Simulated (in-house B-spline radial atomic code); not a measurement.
**Lr³⁺: ionisation energy by several methods**

The task here is to estimate one member of a computed series from the others.

Method: non-relativistic, several functionals, spin-polarised, exact exchange averaged over the configuration; spherical all-electron atom at the radial basis limit. Code: in-house B-spline radial atomic code version 1.

**What is computed**

```
element       : lawrencium (Z = 103)
charge        : +3
electrons     : 100
configuration : [Rn] 5f14
nucleus       : point
```

The outer shells:

[Rn] 5f14
```
[Rn] core
5f [↑↓][↑↓][↑↓][↑↓][↑↓][↑↓][↑↓]
```

Where spins are not typed, each open shell is filled with up spins first.

The first run:

Settings of the run:

```ini
Z = 103
electrons = 100.0
configuration = [Rn] 5f14
hamiltonian = nr
method = r2scan0
spin_polarised = True
exact_exchange = averaged over the configuration
```

The run is started by

```bash
$ python run_scf.py task.json out
```

task.json lists these runs, among others, and the program works through them in turn.

Among the steps run: r2SCAN0, a global hybrid; BHandHLYP, a global hybrid; TPSSh, a global hybrid; CAM-B3LYP, a range-separated hybrid; PBE0, a global hybrid.

One of the session's tables, all rows but one given; the rest of the session is left out.

```
   method  ΔSCF (eV)
  r2SCAN0          ?
BHandHLYP     55.572
    TPSSh     56.047
     PBE0     56.009
CAM-B3LYP     55.885
```

**Question.** Estimate the row for r2SCAN0.

As computed: ΔSCF (eV): 56.303. In the column «ΔSCF (eV)» it is the highest.

Limits of these values: These runs leave out relativity, which matters at this nuclear charge.

Run times: 5 timed runs behind this needed 0.99 to 6.9 s of wall time each (median 1.3 s), on one thread (processor not recorded).
